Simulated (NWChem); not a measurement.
trans-dichloroethylene (C$_{2}$H$_{2}$Cl$_{2}$); SMILES Cl/C=C/Cl

Computed with NWChem. Pople sets run with spherical d functions. Geometry: optimised at PBE0/def2-SVP. LC-ωPBE (HJS hole) with 6-31G*; x = 1 − exp(−ω/0.25 bohr⁻¹) is a scale chosen for this fit.

| row | x | −ε(HOMO) (eV) |
|---|---|---|
| ω = 0.05 | 0.181 | 6.78 |
| ω = 0.10 | 0.330 | 7.49 |
| ω = 0.20 | 0.551 | 8.63 |
| ω = 0.25 | 0.632 | 9.07 |
| ω = 0.40 | 0.798 | withheld |

**Question.** Fit a straight line of the last column on the one before it, predict the withheld value, and compare with the run.

**Answer.** 
1. Means of the 4 shown rows: x = 0.4235, y = 7.992. Slope Σ(x − x̄)(y − ȳ)/Σ(x − x̄)² = 0.6470/0.1273 = 5.083; intercept 5.840.
2. The shown rows scatter about the line by 0.020 (root mean square); the largest residual is -0.03, at ω = 0.10.
3. At x = 0.798 (ω = 0.40; beyond the shown range) the line gives 9.90.
4. The run gives 9.99, +0.09 from the line.
